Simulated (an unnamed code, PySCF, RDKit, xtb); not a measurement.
# GeSiH4Cl2O: from the formula to a structure, part 2 of 2

Only the formula GeSiH4Cl2O is given. Aim: find the structure of lowest free energy at 298.15 K, then its properties.

xtb, the unnamed code and PySCF; isolated molecules. Earlier steps stand in the parts before.

## 10. Last filter: a higher level

Single points at CCSD(T)/def2-SVP + MP2/def2-TZVPP - MP2/def2-SVP on the refined geometries decide the order.

c206b, CCSD(T)/def2-SVP:

Contents of input.yaml:

```yaml
crystal:
  periodic: [false, false, false]
  atoms:
    - {symbol: Cl, position_ang: [-1.676271, -1.563875, 2.504001]}
    - {symbol: Cl, position_ang: [-0.209160, 1.434879, 2.299902]}
    - {symbol: Ge, position_ang: [-0.939260, -0.473617, -1.262687]}
    - {symbol: O, position_ang: [0.135846, -0.743076, 0.182165]}
    - {symbol: Si, position_ang: [-0.007834, -0.562394, 1.786519]}
    - {symbol: H, position_ang: [1.183207, -1.097041, 2.461067]}
    - {symbol: H, position_ang: [-1.946713, 0.642790, -0.917283]}
    - {symbol: H, position_ang: [-1.638410, -1.816658, -1.552740]}
    - {symbol: H, position_ang: [0.027425, -0.062737, -2.388362]}
basis:
  gaussian:
    orbitals: def2-SVP
correlation:
  method: ccsd_t
  frozen_orbitals: {Si: 5, O: 1, Cl: 5, H: 0, Ge: 9}
```

Started as:

```console
$ dft run input.yaml --threads 2 --pin off --max-ram 4350MiB --events-out events.jsonl --progress --plain --runs-dir runs
```

Standard output, cut to the lines that bear on the results:

```text
Warning: RAYON_NUM_THREADS=2 ignored (pool sized by the plan → 2); use --threads N
Functional definition: HF
  name "HF"
[...]
1128 factors; integrals over basis functions are off by at most 1.3e-3 eV
[...]
mean field -91429.18100100 eV, -3359.9604288621 hartree, gradient 4.6e-6 eV, S^2 0.000000; 0 other end points of the search recorded, 0 dependent functions left out
25 core orbitals not correlated: weight in the atoms' cores, before any rotation towards them, 1.000 or more for the frozen orbitals, at most 0.000 for the correlated occupied ones
reference -91429.18100100 eV, -3359.9604288621 hartree; 21, 21 occupied and 74, 74 virtual orbitals, 1128 factors
second order -20.99816879 eV of doubles, -0.00000000 eV of singles
cycle   1  -21.46644537 eV  change   -4.7e-1 eV  update   1.1e-1
[...]
cycle   8  -22.15300184 eV  change   -1.7e-5 eV  update   3.2e-5
perturbative correction -0.53029669 eV, -0.0194880438 hartree
Total energy: -91451.86429953 eV, -3360.7940247077 hartree
```

Run time: 14 s. Hardware: 2 threads of Intel Xeon Platinum 8259CL at 2.50GHz (Skylake/Cascade Lake), shared host.

## 11. c206b at MP2/def2-TZVPP

input.yaml: that of step 10 with these lines changed.

```diff
@@ -13,6 +13,3 @@
 basis:
-  gaussian:
-    orbitals: def2-SVP
-correlation:
-  method: ccsd_t
-  frozen_orbitals: {Si: 5, O: 1, Cl: 5, H: 0, Ge: 9}
+  gaussian: {orbitals: def2-TZVPP}
+correlation: {method: mp2, frozen_orbitals: {Si: 5, O: 1, Cl: 5, H: 0, Ge: 9}}
```

Started as:

```console
$ dft run input.yaml --threads 2 --pin off --max-ram 4350MiB --events-out events.jsonl --progress --plain --runs-dir runs
```

Standard output, cut to the lines that bear on the results:

```text
Warning: RAYON_NUM_THREADS=2 ignored (pool sized by the plan → 2); use --threads N
Functional definition: HF
  name "HF"
[...]
1568 factors; integrals over basis functions are off by at most 1.2e-3 eV
[...]
mean field -91450.65019269 eV, -3360.7494071042 hartree, gradient 5.5e-6 eV, S^2 0.000000; 0 other end points of the search recorded, 0 dependent functions left out
25 core orbitals not correlated: weight in the atoms' cores, before any rotation towards them, 1.000 or more for the frozen orbitals, at most 0.000 for the correlated occupied ones
reference -91450.65019269 eV, -3360.7494071042 hartree; 21, 21 occupied and 215, 215 virtual orbitals, 1568 factors
second order -26.87802381 eV of doubles, -0.00000000 eV of singles
Total energy: -91477.52821649 eV, -3361.7371562604 hartree
```

Wall time 9.6 s (2 threads of Intel Xeon Platinum 8259CL at 2.50GHz (Skylake/Cascade Lake), shared host); peak memory 0.73 GiB.

## 12. c986c at CCSD(T)/def2-SVP

Contents of input.yaml:

```yaml
crystal:
  periodic: [false, false, false]
  atoms:
    - {symbol: Cl, position_ang: [-1.119921, 0.628966, 1.357934]}
    - {symbol: Cl, position_ang: [2.241722, 3.935860, 0.041762]}
    - {symbol: Ge, position_ang: [0.079987, 4.214393, 0.067181]}
    - {symbol: O, position_ang: [-0.681629, 2.821948, -0.759899]}
    - {symbol: Si, position_ang: [-0.647834, 1.183861, -0.593638]}
    - {symbol: H, position_ang: [0.692581, 0.626593, -0.875491]}
    - {symbol: H, position_ang: [-1.689321, 0.624738, -1.478890]}
    - {symbol: H, position_ang: [-0.364154, 4.255293, 1.539936]}
    - {symbol: H, position_ang: [-0.254074, 5.441663, -0.793860]}
basis:
  gaussian: {orbitals: def2-SVP}
total_charge: 0
correlation: {method: ccsd_t, frozen_orbitals: {Si: 5, O: 1, Cl: 5, H: 0, Ge: 9}}
```

Started as:

```console
$ dft run input.yaml --threads 2 --pin off --max-ram 4350MiB --events-out events.jsonl --progress --plain --runs-dir runs
```

Standard output, cut to the lines that bear on the results:

```text
Warning: RAYON_NUM_THREADS=2 ignored (pool sized by the plan → 2); use --threads N
Functional definition: HF
  name "HF"
[...]
1129 factors; integrals over basis functions are off by at most 1.4e-3 eV
[...]
mean field -91428.99050937 eV, -3359.9534284239 hartree, gradient 4.5e-6 eV, S^2 0.000000; 0 other end points of the search recorded, 0 dependent functions left out
25 core orbitals not correlated: weight in the atoms' cores, before any rotation towards them, 1.000 or more for the frozen orbitals, at most 0.000 for the correlated occupied ones
reference -91428.99050937 eV, -3359.9534284239 hartree; 21, 21 occupied and 74, 74 virtual orbitals, 1129 factors
second order -20.92766186 eV of doubles, -0.00000000 eV of singles
cycle   1  -21.41577098 eV  change   -4.9e-1 eV  update   1.1e-1
[...]
cycle   8  -22.10268585 eV  change   -1.3e-5 eV  update   3.5e-5
perturbative correction -0.52886064 eV, -0.0194352700 hartree
Total energy: -91451.62205586 eV, -3360.7851224170 hartree
```

Run time: 14 s. Hardware: 2 threads of Intel Xeon Platinum 8259CL at 2.50GHz (Skylake/Cascade Lake), shared host.

## 13. Free energies and the winner

Energies in kcal/mol from c206b; G adds the thermal terms to the CCSD(T)/def2-SVP + MP2/def2-TZVPP - MP2/def2-SVP energy. The columns left of the relaxed level are at the tight-binding geometries.

```
label                    SMILES     spin  GFN2-xTB  HF/STO-3G  r2SCAN-D4/def2-SVP  B3LYP/6-31G*  HF/def2-SVP  MP2/def2-SVP  CCSD(T)/def2-SVP + MP2/def2-TZVPP - MP2/def2-SVP     G  share at equilibrium     T1
c206b      Cl[SiH](Cl)[O][GeH3]  singlet       0.0        0.0                 0.0           0.0          0.0           0.0                                               0.0   0.0               100.0 %  0.011
c986c     Cl[SiH2][O][GeH2][Cl]  singlet     -11.9       -0.2                 6.8           4.4          4.4           6.0                                               6.1   6.8               < 0.1 %  0.011
c993b  [SiH3][O][GeH]([Cl])[Cl]  singlet     -15.7        0.9                12.8          10.9         11.4          11.9                                              13.8  14.1               < 0.1 %  0.011
```

Lowest found: c206b, `Cl[SiH](Cl)[O][GeH3]`, a singlet of point group C1. Bond lengths: Ge3–O4 1.821 Å, Cl1–Si5 2.074 Å, Cl2–Si5 2.072 Å, O4–Si5 1.621 Å, Si5–H6 1.470 Å, Ge3–H7 1.543 Å, Ge3–H8 1.542 Å, Ge3–H9 1.540 Å. Some angles: Ge3–O4–Si5 135.8°, Cl1–Si5–Cl2 107.6°, Cl1–Si5–O4 111.1°, Cl2–Si5–O4 111.2°, O4–Ge3–H7 108.4°, O4–Ge3–H8 106.7°, O4–Ge3–H9 104.4°, Cl1–Si5–H6 108.5°, Cl2–Si5–H6 108.4°, O4–Si5–H6 110.0°.

```xyz
9

Cl   -1.6763   -1.5639    2.5040
Cl   -0.2092    1.4349    2.2999
Ge   -0.9393   -0.4736   -1.2627
O     0.1358   -0.7431    0.1822
Si   -0.0078   -0.5624    1.7865
H     1.1832   -1.0970    2.4611
H    -1.9467    0.6428   -0.9173
H    -1.6384   -1.8167   -1.5527
H     0.0274   -0.0627   -2.3884
```

## 14. Density, orbitals and dipole (PBE0/def2-SVPD)

Contents of input.yaml:

```yaml
crystal:
  periodic: [false, false, false]
  atoms:
    - {symbol: Cl, position_ang: [-1.676271, -1.563875, 2.504001]}
    - {symbol: Cl, position_ang: [-0.209160, 1.434879, 2.299902]}
    - {symbol: Ge, position_ang: [-0.939260, -0.473617, -1.262687]}
    - {symbol: O, position_ang: [0.135846, -0.743076, 0.182165]}
    - {symbol: Si, position_ang: [-0.007834, -0.562394, 1.786519]}
    - {symbol: H, position_ang: [1.183207, -1.097041, 2.461067]}
    - {symbol: H, position_ang: [-1.946713, 0.642790, -0.917283]}
    - {symbol: H, position_ang: [-1.638410, -1.816658, -1.552740]}
    - {symbol: H, position_ang: [0.027425, -0.062737, -2.388362]}
basis:
  gaussian:
    orbitals: def2-SVPD
hamiltonian:
  xc: {name: PBE0}
output:
  forces: true
  orbitals: {seedname: orbitals}
```

Started as:

```console
$ dft run input.yaml --threads 2 --pin off --max-ram 4350MiB --events-out events.jsonl --progress --plain --runs-dir runs
```

Standard output, cut to the lines that bear on the results:

```text
Warning: RAYON_NUM_THREADS=2 ignored (pool sized by the plan → 2); use --threads N
Functional definition: PBE0
  name "PBE0"
[...]
1623 factors; integrals over basis functions are off by at most 1.2e-3 eV
[...]
mean field -91518.41874781 eV, -3363.2398555697 hartree, gradient 1.3e-5 eV, S^2 0.000000; 0 other end points of the search recorded, 0 dependent functions left out
[...]
Atom 4 at    -0.007834    -0.562394     1.786519 Å, force    -0.018153     0.030715     0.228137 eV/Å
Atom 5 at     1.183207    -1.097041     2.461067 Å, force     0.079583    -0.034584     0.061581 eV/Å
Atom 6 at    -1.946713     0.642790    -0.917283 Å, force     0.115139    -0.112356    -0.002341 eV/Å
Atom 7 at    -1.638410    -1.816658    -1.552740 Å, force     0.082933     0.126891     0.052094 eV/Å
Atom 8 at     0.027425    -0.062737    -2.388362 Å, force    -0.082735    -0.041505     0.120508 eV/Å
Dipole moment:    -0.012794    -0.060970    -0.473444 e Å
```

It took 8.4 s on 2 threads of Intel Xeon Platinum 8259CL at 2.50GHz (Skylake/Cascade Lake), shared host.

## 15. Frequencies after a tight-binding relaxation (GFN2-xTB)

Contents of start.xyz:

```xyz
9
c206b
Cl    -1.676271    -1.563875     2.504001
Cl    -0.209160     1.434879     2.299902
Ge    -0.939260    -0.473617    -1.262687
O      0.135846    -0.743076     0.182165
Si    -0.007834    -0.562394     1.786519
H      1.183207    -1.097041     2.461067
H     -1.946713     0.642790    -0.917283
H     -1.638410    -1.816658    -1.552740
H      0.027425    -0.062737    -2.388362
```

Started as:

```console
$ xtb start.xyz --gfn 2 --ohess tight
```

Standard output, cut to the lines that bear on the results:

```text
[...]
         ::                     SUMMARY                     ::
         :::::::::::::::::::::::::::::::::::::::::::::::::::::
         :: total energy             -19.023892466999 Eh    ::
         :: gradient norm              0.000458171541 Eh/a0 ::
         :: HOMO-LUMO gap              6.478271631637 eV    ::
         ::.................................................::
         :: SCC energy               -19.088785202520 Eh    ::
         :: -> isotropic ES            0.045054213900 Eh    ::
         :: -> anisotropic ES         -0.003274413984 Eh    ::
         :: -> anisotropic XC         -0.001434785895 Eh    ::
         :: -> dispersion             -0.007797403739 Eh    ::
         :: repulsion energy           0.064892735522 Eh    ::
         :: add. restraining           0.000000000000 Eh    ::
         :: total charge              -0.000000000000 e     ::
         :::::::::::::::::::::::::::::::::::::::::::::::::::::
[...]
          | TOTAL ENERGY              -19.023892467592 Eh   |
          | TOTAL ENTHALPY            -18.976957449037 Eh   |
          | TOTAL FREE ENERGY         -19.022530153234 Eh   |
          | GRADIENT NORM               0.000455391411 Eh/α |
[...]
```

## 16. Electronic excitations (TD-CAM-B3LYP/def2-SVPD)

An in-house driver calls PySCF's response routines at TD-CAM-B3LYP/def2-SVPD; it has no typed input.

Standard output:

```text
coarse grid: 41528 points
cycle   1  E = -3363.9922722469  dE = -2.690e-01  |g| = 8.736e-01  |ddm| = 3.690e+00
cycle   2  E = -3363.8652870885  dE =  1.270e-01  |g| = 1.228e+00  |ddm| = 2.513e+00
cycle   3  E = -3364.1308793115  dE = -2.656e-01  |g| = 1.416e-01  |ddm| = 1.395e+00
cycle   4  E = -3364.1349300387  dE = -4.051e-03  |g| = 3.296e-02  |ddm| = 2.211e-01
cycle   5  E = -3364.1351281644  dE = -1.981e-04  |g| = 4.537e-03  |ddm| = 5.351e-02
cycle   6  E = -3364.1351343079  dE = -6.144e-06  |g| = 1.159e-03  |ddm| = 1.008e-02
final grid: 81152 points
cycle   7  E = -3364.1350784444  dE = -2.893e-07  |g| = 8.754e-04  |ddm| = 3.756e-03
cycle   8  E = -3364.1350784840  dE = -3.961e-08  |g| = 7.971e-04  |ddm| = 1.726e-03
cycle   9  E = -3364.1350785621  dE = -7.813e-08  |g| = 9.947e-05  |ddm| = 7.065e-04
cycle  10  E = -3364.1350785641  dE = -2.018e-09  |g| = 3.175e-05  |ddm| = 1.603e-04
cycle  11  E = -3364.1350785644  dE = -2.751e-10  |g| = 1.540e-05  |ddm| = 5.728e-05
converged SCF energy = -3364.1350785644

Static polarisability (au): isotropic 83.968, principal 75.385 87.441 89.077

Singlet excitations
state   eV       nm        f      main configurations
  1   7.4505    166.4   0.00504   H->L 0.50, H-4->L 0.22, H-2->L 0.18
  2   7.7232    160.5   0.01340   H-3->L 0.55, H-1->L 0.23, H-5->L 0.12
  3   8.0100    154.8   0.03222   H->L+2 0.45, H->L+1 0.23
  4   8.2456    150.4   0.00435   H-2->L+2 0.27, H-2->L+1 0.18, H-2->L 0.12
  5   8.3045    149.3   0.06917   H-1->L+2 0.44, H-1->L+1 0.19, H-3->L+2 0.09
  6   8.4133    147.4   0.01664   H->L+2 0.27, H->L+1 0.24, H-2->L 0.11
  7   8.4374    146.9   0.03571   H->L 0.20, H-4->L+1 0.18, H->L+1 0.17
  8   8.4903    146.0   0.00546   H-1->L 0.34, H-3->L 0.12, H->L+3 0.09

Triplet excitations (Tamm-Dancoff, eV): 7.0199 7.2561 7.5282
```

The roots found:

```
excited state  energy (eV)  strength
            1        7.450    0.0050
            2        7.723    0.0134
            3        8.010    0.0322
            4        8.246    0.0043
            5        8.305    0.0692
            6        8.413    0.0166
            7        8.437    0.0357
            8        8.490    0.0055
```

## 17. NMR shieldings (GIAO PBE0/pcSseg-1)

An in-house driver calls PySCF's response routines at GIAO PBE0/pcSseg-1; it has no typed input.

Standard output:

```text
coarse grid: 41528 points
cycle   1  E = -3363.4816252255  dE = -2.778e-01  |g| = 1.168e+00  |ddm| = 2.938e+00
cycle   2  E = -3363.1891029248  dE =  2.925e-01  |g| = 1.680e+00  |ddm| = 1.701e+00
cycle   3  E = -3363.6230496467  dE = -4.339e-01  |g| = 3.292e-01  |ddm| = 1.249e+00
cycle   4  E = -3363.6423483123  dE = -1.930e-02  |g| = 6.775e-02  |ddm| = 2.598e-01
cycle   5  E = -3363.6429184038  dE = -5.701e-04  |g| = 7.182e-03  |ddm| = 4.986e-02
cycle   6  E = -3363.6429294466  dE = -1.104e-05  |g| = 3.321e-03  |ddm| = 1.059e-02
cycle   7  E = -3363.6429320241  dE = -2.577e-06  |g| = 7.340e-04  |ddm| = 3.672e-03
final grid: 81152 points
cycle   8  E = -3363.6429375632  dE =  4.101e-09  |g| = 8.211e-04  |ddm| = 1.649e-03
cycle   9  E = -3363.6429375114  dE =  5.182e-08  |g| = 9.376e-04  |ddm| = 1.757e-03
cycle  10  E = -3363.6429377031  dE = -1.918e-07  |g| = 4.572e-05  |ddm| = 9.661e-04
cycle  11  E = -3363.6429377036  dE = -4.420e-10  |g| = 1.438e-05  |ddm| = 4.356e-05
converged SCF energy = -3363.6429377036

GIAO shielding tensors (ppm)
atom      isotropic    diamagn.    paramagn.     s11        s22        s33       span
  0 Cl     821.039    1147.508    -326.469    691.554    769.556   1002.006    310.453
  1 Cl     823.775    1148.825    -325.050    684.462    783.294   1003.569    319.107
  2 Ge    1410.817    2755.436   -1344.619   1294.850   1335.648   1601.952    307.102
  3 O      264.143     402.163    -138.020    189.788    295.166    307.475    117.687
  4 Si     364.391     876.587    -512.196    344.809    353.036    395.327     50.518
  5 H       25.687      26.685      -0.998     22.061     22.657     32.341     10.280
  6 H       25.699      28.060      -2.361     18.799     23.646     34.651     15.852
  7 H       25.855      27.147      -1.292     19.227     22.288     36.049     16.822
  8 H       25.970      27.636      -1.666     19.432     21.638     36.840     17.408
```

Isotropic shieldings, averaged over atoms that the bond graph makes equivalent (absolute, not shifts):

```
     atoms  shielding (ppm)
  Cl1, Cl2            822.4
       Ge3           1410.8
        O4            264.1
       Si5            364.4
        H6            25.69
H7, H8, H9            25.84
```

## 18. The cation at the same geometry (PBE0/def2-SVPD)

input.yaml: that of step 14 with these lines changed.

```diff
@@ -15,6 +15,7 @@
     orbitals: def2-SVPD
+total_charge: 1
+magnetization:
+  spin_polarized: true
+  initial_magnetization: 1
 hamiltonian:
   xc: {name: PBE0}
-output:
-  forces: true
-  orbitals: {seedname: orbitals}
```

Started as:

```console
$ dft run input.yaml --threads 2 --pin off --max-ram 4350MiB --events-out events.jsonl --progress --plain --runs-dir runs
```

Standard output, cut to the lines that bear on the results:

```text
Warning: RAYON_NUM_THREADS=2 ignored (pool sized by the plan → 2); use --threads N
Functional definition: PBE0
  name "PBE0"
[...]
1623 factors; integrals over basis functions are off by at most 1.2e-3 eV
[...]
mean field -91507.54207561 eV, -3362.8401452387 hartree, gradient 1.3e-5 eV, S^2 0.757309; 7 other end points of the search recorded, 0 dependent functions left out
reference -91507.54211967 eV, -3362.8401468579 hartree; 46, 45 occupied and 125, 126 virtual orbitals, 1623 factors
Total energy: -91507.54211967 eV, -3362.8401468579 hartree
```

It took 36 s on 2 threads of Intel Xeon Platinum 8259CL at 2.50GHz (Skylake/Cascade Lake), shared host; peak memory 0.79 GiB.

Difference from the parent: 10.88 eV.

## 19. The anion at the same geometry (PBE0/def2-SVPD)

input.yaml: that of step 18 with these lines changed.

```diff
@@ -15,3 +15,3 @@
     orbitals: def2-SVPD
-total_charge: 1
+total_charge: -1
 magnetization:
@@ -21 +21,3 @@
   xc: {name: PBE0}
+scf:
+  lower_state_search: "off"
```

Started as:

```console
$ dft run input.yaml --threads 2 --pin off --max-ram 4350MiB --events-out events.jsonl --progress --plain --runs-dir runs
```

Standard output, cut to the lines that bear on the results:

```text
Warning: RAYON_NUM_THREADS=2 ignored (pool sized by the plan → 2); use --threads N
Functional definition: PBE0
  name "PBE0"
[...]
1623 factors; integrals over basis functions are off by at most 1.2e-3 eV
[...]
mean field -91517.59751882 eV, -3363.2096759611 hartree, gradient 5.4e-6 eV, S^2 0.751362; 0 other end points of the search recorded, 0 dependent functions left out
reference -91517.59756326 eV, -3363.2096775943 hartree; 47, 46 occupied and 124, 125 virtual orbitals, 1623 factors
Total energy: -91517.59756326 eV, -3363.2096775943 hartree
Checks for a lower state left out: stability, starts, cluster_reference, orbital_swaps, neighbouring_geometries, increment
```

Wall time 12 s (2 threads of Intel Xeon Platinum 8259CL at 2.50GHz (Skylake/Cascade Lake), shared host).

Parent less the species with the added electron: -0.82 eV. The extra electron isn't bound at this geometry, so the number measures the basis, not the molecule.

## 20. The triplet at the same geometry (PBE0/def2-SVPD)

input.yaml: that of step 19 with these lines changed.

```diff
@@ -15,9 +15,7 @@
     orbitals: def2-SVPD
-total_charge: -1
+total_charge: 0
 magnetization:
   spin_polarized: true
-  initial_magnetization: 1
+  initial_magnetization: 2
 hamiltonian:
   xc: {name: PBE0}
-scf:
-  lower_state_search: "off"
```

Started as:

```console
$ dft run input.yaml --threads 2 --pin off --max-ram 4350MiB --events-out events.jsonl --progress --plain --runs-dir runs
```

Standard output, cut to the lines that bear on the results:

```text
Warning: RAYON_NUM_THREADS=2 ignored (pool sized by the plan → 2); use --threads N
Functional definition: PBE0
  name "PBE0"
[...]
1623 factors; integrals over basis functions are off by at most 1.2e-3 eV
[...]
mean field -91511.58267441 eV, -3362.9886345060 hartree, gradient 1.2e-5 eV, S^2 2.007861; 6 other end points of the search recorded, 0 dependent functions left out
reference -91511.58272678 eV, -3362.9886364307 hartree; 47, 45 occupied and 124, 126 virtual orbitals, 1623 factors
Total energy: -91511.58272678 eV, -3362.9886364307 hartree
```

Wall time 27 s (2 threads of Intel Xeon Platinum 8259CL at 2.50GHz (Skylake/Cascade Lake), shared host); peak memory 0.82 GiB.

It lies 6.84 eV above the singlet.

## 21. Outcome

This closing draws on all 2 parts.

| quantity | value |
| --- | --- |
| lowest structure found | Cl[SiH](Cl)[O][GeH3], singlet, C1 |
| next finalist | Cl[SiH2][O][GeH2][Cl], singlet, 6.8 kcal/mol higher in G |
| share at equilibrium, among the finalists | 100.0 % |
| funnel | 54 starts, 47 minima at GFN2-xTB, 13 screening runs, 6 relaxed, 3 ranked |
| harmonic wavenumbers, lowest and highest (B3LYP/6-31G*) | 27 and 2346 cm⁻¹ |
| rotational constants, same geometry | 0.06843, 0.02838, 0.02247 cm⁻¹ |
| dipole moment (PBE0/def2-SVPD) | 2.29 D |
| HOMO energy (PBE0/def2-SVPD) | -9.04 eV |
| LUMO energy (PBE0/def2-SVPD) | -0.58 eV |
| HOMO–LUMO gap (PBE0/def2-SVPD) | 8.46 eV |
| lowest excitation (TD-CAM-B3LYP/def2-SVPD) | 7.45 eV (f = 0.005) |
| strongest of the states computed, same level | 8.30 eV (f = 0.069) |
| lowest triplet excitation, same level, Tamm-Dancoff | 7.02 eV |
| vertical ionisation energy | 10.88 eV |
| vertical electron affinity | -0.82 eV (unbound: the value depends on the basis) |
| vertical triplet less singlet | +6.84 eV |

`Cl[SiH](Cl)[O][GeH3]` comes out lowest. The margin of 6.8 kcal/mol over the next finalist is beyond the usual error of the last level; it says nothing of structures that weren't ranked. r2SCAN-D4/def2-SVP, B3LYP/6-31G*, HF/def2-SVP and MP2/def2-SVP already put its bonding pattern lowest among the structures in one piece; GFN2-xTB favours the singlet [SiH3][O][GeH]([Cl])[Cl]; HF/STO-3G favours the singlet Cl[SiH2][O][GeH2][Cl] (c986a, not a finalist). 4 minima inside the window were never screened. The search is not exhaustive (a finite list of starts, one conformer a finalist), so a lower isomer can't be ruled out. Patterns outside the rules of the enumeration were met only by chance.
